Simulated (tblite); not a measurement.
# CH7FGe2S (SMILES [F][GeH2][S][CH2][GeH3]) at GFN1-xTB (ALPB phenol)

Wanted: a structure relaxation of CH7FGe2S. 

The calculation is run with tblite 0.8.0.

8 further runs of the same task are left out: 8 set aside as unsound or not needed.

## (1) The system as given

CH7FGe2S: 12 atoms, total charge 0, spin state singlet. As SMILES, `[F][GeH2][S][CH2][GeH3]`. The shape comes from GFN2-xTB, which is rough for such elements, and wasn't checked as a minimum. This is one conformer, not always the lowest. The run starts from this shape.

Bond lengths: F1–Ge2 1.764 Å, Ge2–S3 2.193 Å, S3–C4 1.842 Å, C4–Ge5 1.968 Å, Ge2–H6 1.505 Å, Ge2–H7 1.514 Å, C4–H8 1.089 Å, C4–H9 1.089 Å, Ge5–H10 1.496 Å, Ge5–H11 1.490 Å, Ge5–H12 1.495 Å. Some angles: F1–Ge2–S3 106.4°, Ge2–S3–C4 99.7°, S3–C4–Ge5 110.5°, F1–Ge2–H6 103.6°, F1–Ge2–H7 99.2°, S3–Ge2–H6 112.5°, S3–Ge2–H7 117.9°, S3–C4–H8 105.0°, S3–C4–H9 108.8°, Ge5–C4–H8 111.0°.

## (2) A structure relaxation at GFN1-xTB (ALPB phenol)

xtb_job.py

```python
# GFN1-xTB geometry optimisation with ASE
import json
import numpy as np
from ase.io.zmatrix import parse_zmatrix
from tblite.ase import TBLite
from ase.units import Debye
from ase.optimize import BFGS

mol = parse_zmatrix("""
F
Ge 1 1.764111
S 2 2.193112 1 106.44133
C 3 1.842115 2 99.65863 1 50.62054
Ge 4 1.967986 3 110.54641 2 89.82356
H 2 1.504725 1 103.57431 3 -118.7918
H 2 1.513875 6 114.76622 1 107.02042
H 4 1.089089 3 105.01741 2 -150.38861
H 4 1.089046 8 108.06988 3 -116.00665
H 5 1.495642 4 110.1954 9 61.50647
H 5 1.489951 10 108.33161 4 -119.85911
H 5 1.495358 11 109.65293 10 118.32087
""")
start = mol.get_positions()

mol.calc = TBLite(
    method="GFN1-xTB",
    charge=0,
    solvation=("alpb", "phenol"),
    verbosity=0,
)
opt = BFGS(mol, trajectory="opt.traj", logfile="-")
done = opt.run(fmax=0.005, steps=500)
print("converged:", done, "after", opt.nsteps, "steps")
print(f"Energy: {mol.get_potential_energy():.6f} eV")
print(f"Dipole: {np.linalg.norm(mol.get_dipole_moment()) / Debye:.4f} D")
for a, q in zip(mol, mol.get_charges()):
    print(f"{a.symbol}{a.index + 1} {q:+.4f}")
print("Final positions (angstrom):")
for a in mol:
    print(f"{a.symbol:<2} {a.x:12.6f} {a.y:12.6f} {a.z:12.6f}")
print(f"largest displacement {np.linalg.norm(mol.positions - start, axis=1).max():.4f} angstrom")
json.dump(dict(energy=mol.get_potential_energy(), forces=mol.get_forces().tolist(), dipole=mol.get_dipole_moment().tolist(), charges=mol.get_charges().tolist(),
               symbols=mol.get_chemical_symbols(), start=start.tolist(), final=mol.positions.tolist(), success=bool(done)), open("results.json", "w"))
```

Run with:

```sh
$ python xtb_job.py
```

The program printed:

```text
Step     Time          Energy          fmax
BFGS:    0 hh:mm:ss     -492.999333        0.619406
BFGS:    1 hh:mm:ss     -493.020480        0.481720
BFGS:    2 hh:mm:ss     -493.040708        0.183686
BFGS:    3 hh:mm:ss     -493.042760        0.162421
BFGS:    4 hh:mm:ss     -493.046536        0.160575
BFGS:    5 hh:mm:ss     -493.048369        0.171940
BFGS:    6 hh:mm:ss     -493.051282        0.149150
BFGS:    7 hh:mm:ss     -493.052555        0.109368
BFGS:    8 hh:mm:ss     -493.053588        0.091493
BFGS:    9 hh:mm:ss     -493.054311        0.081895
BFGS:   10 hh:mm:ss     -493.054903        0.063983
BFGS:   11 hh:mm:ss     -493.055265        0.068854
BFGS:   12 hh:mm:ss     -493.055586        0.065455
BFGS:   13 hh:mm:ss     -493.056001        0.072843
BFGS:   14 hh:mm:ss     -493.056515        0.079968
BFGS:   15 hh:mm:ss     -493.057010        0.074303
BFGS:   16 hh:mm:ss     -493.057488        0.082162
BFGS:   17 hh:mm:ss     -493.058020        0.081461
BFGS:   18 hh:mm:ss     -493.058612        0.075681
BFGS:   19 hh:mm:ss     -493.059089        0.074476
BFGS:   20 hh:mm:ss     -493.059354        0.049897
BFGS:   21 hh:mm:ss     -493.059541        0.052140
BFGS:   22 hh:mm:ss     -493.059800        0.079006
BFGS:   23 hh:mm:ss     -493.060212        0.090495
BFGS:   24 hh:mm:ss     -493.060658        0.063609
BFGS:   25 hh:mm:ss     -493.060941        0.039284
BFGS:   26 hh:mm:ss     -493.061066        0.033131
BFGS:   27 hh:mm:ss     -493.061166        0.039953
BFGS:   28 hh:mm:ss     -493.061283        0.043062
BFGS:   29 hh:mm:ss     -493.061375        0.026626
BFGS:   30 hh:mm:ss     -493.061421        0.017674
BFGS:   31 hh:mm:ss     -493.061446        0.016720
BFGS:   32 hh:mm:ss     -493.061481        0.022063
BFGS:   33 hh:mm:ss     -493.061544        0.033103
BFGS:   34 hh:mm:ss     -493.061637        0.036414
BFGS:   35 hh:mm:ss     -493.061727        0.026855
BFGS:   36 hh:mm:ss     -493.061798        0.027333
BFGS:   37 hh:mm:ss     -493.061866        0.027087
BFGS:   38 hh:mm:ss     -493.061964        0.035737
BFGS:   39 hh:mm:ss     -493.062089        0.037880
BFGS:   40 hh:mm:ss     -493.062202        0.027011
BFGS:   41 hh:mm:ss     -493.062277        0.020242
BFGS:   42 hh:mm:ss     -493.062329        0.021571
BFGS:   43 hh:mm:ss     -493.062379        0.024742
BFGS:   44 hh:mm:ss     -493.062431        0.021884
BFGS:   45 hh:mm:ss     -493.062478        0.020609
BFGS:   46 hh:mm:ss     -493.062524        0.021218
BFGS:   47 hh:mm:ss     -493.062574        0.023162
BFGS:   48 hh:mm:ss     -493.062626        0.017801
BFGS:   49 hh:mm:ss     -493.062666        0.016665
BFGS:   50 hh:mm:ss     -493.062697        0.018777
BFGS:   51 hh:mm:ss     -493.062740        0.021937
BFGS:   52 hh:mm:ss     -493.062826        0.030759
BFGS:   53 hh:mm:ss     -493.062982        0.043730
BFGS:   54 hh:mm:ss     -493.063197        0.043630
BFGS:   55 hh:mm:ss     -493.063365        0.029733
BFGS:   56 hh:mm:ss     -493.063481        0.027042
BFGS:   57 hh:mm:ss     -493.063606        0.032600
BFGS:   58 hh:mm:ss     -493.063783        0.048454
BFGS:   59 hh:mm:ss     -493.064021        0.051728
BFGS:   60 hh:mm:ss     -493.064183        0.029979
BFGS:   61 hh:mm:ss     -493.064242        0.009764
BFGS:   62 hh:mm:ss     -493.064253        0.008290
BFGS:   63 hh:mm:ss     -493.064260        0.007918
BFGS:   64 hh:mm:ss     -493.064274        0.009178
BFGS:   65 hh:mm:ss     -493.064293        0.009101
BFGS:   66 hh:mm:ss     -493.064310        0.009711
BFGS:   67 hh:mm:ss     -493.064320        0.006321
BFGS:   68 hh:mm:ss     -493.064325        0.004812
converged: True after 68 steps
Energy: -493.064325 eV
Dipole: 1.3715 D
F1 -0.3885
Ge2 +0.4166
S3 -0.0908
C4 -0.0424
Ge5 +0.1127
H6 -0.0069
H7 -0.0100
H8 +0.0622
H9 +0.0693
H10 -0.0410
H11 -0.0409
H12 -0.0404
Final positions (angstrom):
F      0.024137    -0.039188    -0.018301
Ge     1.796948    -0.075307    -0.057598
S      2.358361     2.010310     0.090109
C      1.334564     2.700923     1.450875
Ge     2.324304     2.616583     3.128730
H      2.155070    -0.591333    -1.386219
H      2.098524    -0.989652     1.062425
H      1.137213     3.736450     1.161598
H      0.359296     2.211167     1.507769
H      2.569056     1.196322     3.522833
H      3.659654     3.261184     2.970691
H      1.590687     3.297363     4.238932
largest displacement 0.2801 angstrom
```

Wall time 1.3 s (1 thread of Intel Xeon Platinum 8488C (Sapphire Rapids), shared host).

The path in brief:

```tsv
step	energy from the first frame kept (eV)	largest force (eV/Å)
0	0.0000	0.6194
3	-0.0434	0.1624
6	-0.0519	0.1492
9	-0.0550	0.0819
12	-0.0563	0.0655
15	-0.0577	0.0743
18	-0.0593	0.0757
21	-0.0602	0.0521
24	-0.0613	0.0636
27	-0.0618	0.0400
30	-0.0621	0.0177
33	-0.0622	0.0331
36	-0.0625	0.0273
39	-0.0628	0.0379
42	-0.0630	0.0216
45	-0.0631	0.0206
48	-0.0633	0.0178
51	-0.0634	0.0219
54	-0.0639	0.0436
57	-0.0643	0.0326
60	-0.0649	0.0300
63	-0.0649	0.0079
66	-0.0650	0.0097
68	-0.0650	0.0048
```

After the run. Bond lengths: F1–Ge2 1.774 Å, Ge2–S3 2.165 Å, S3–C4 1.838 Å, C4–Ge5 1.950 Å, Ge2–H6 1.470 Å, Ge2–H7 1.477 Å, C4–H8 1.093 Å, C4–H9 1.093 Å, Ge5–H10 1.494 Å, Ge5–H11 1.491 Å, Ge5–H12 1.495 Å. Some angles: F1–Ge2–S3 103.8°, Ge2–S3–C4 105.6°, S3–C4–Ge5 109.8°, F1–Ge2–H6 105.7°, F1–Ge2–H7 101.5°, S3–Ge2–H6 109.7°, S3–Ge2–H7 119.5°, S3–C4–H8 105.1°, S3–C4–H9 111.6°, Ge5–C4–H8 111.1°.

## (3) What came out

At GFN1-xTB (ALPB phenol):

| quantity | value |
| --- | --- |
| total energy at the end | -18.11978 Eh |
| dipole moment | 1.37 D |

What this shows: At the final geometry: Bond lengths: F1–Ge2 1.774 Å, Ge2–S3 2.165 Å, S3–C4 1.838 Å, C4–Ge5 1.950 Å, Ge2–H6 1.470 Å, Ge2–H7 1.477 Å, C4–H8 1.093 Å, C4–H9 1.093 Å, Ge5–H10 1.494 Å, Ge5–H11 1.491 Å, Ge5–H12 1.495 Å. Some angles: F1–Ge2–S3 103.8°, Ge2–S3–C4 105.6°, S3–C4–Ge5 109.8°, F1–Ge2–H6 105.7°, F1–Ge2–H7 101.5°, S3–Ge2–H6 109.7°, S3–Ge2–H7 119.5°, S3–C4–H8 105.1°, S3–C4–H9 111.6°, Ge5–C4–H8 111.1°. The optimisation took 68 steps and changed the energy by -0.065 eV.
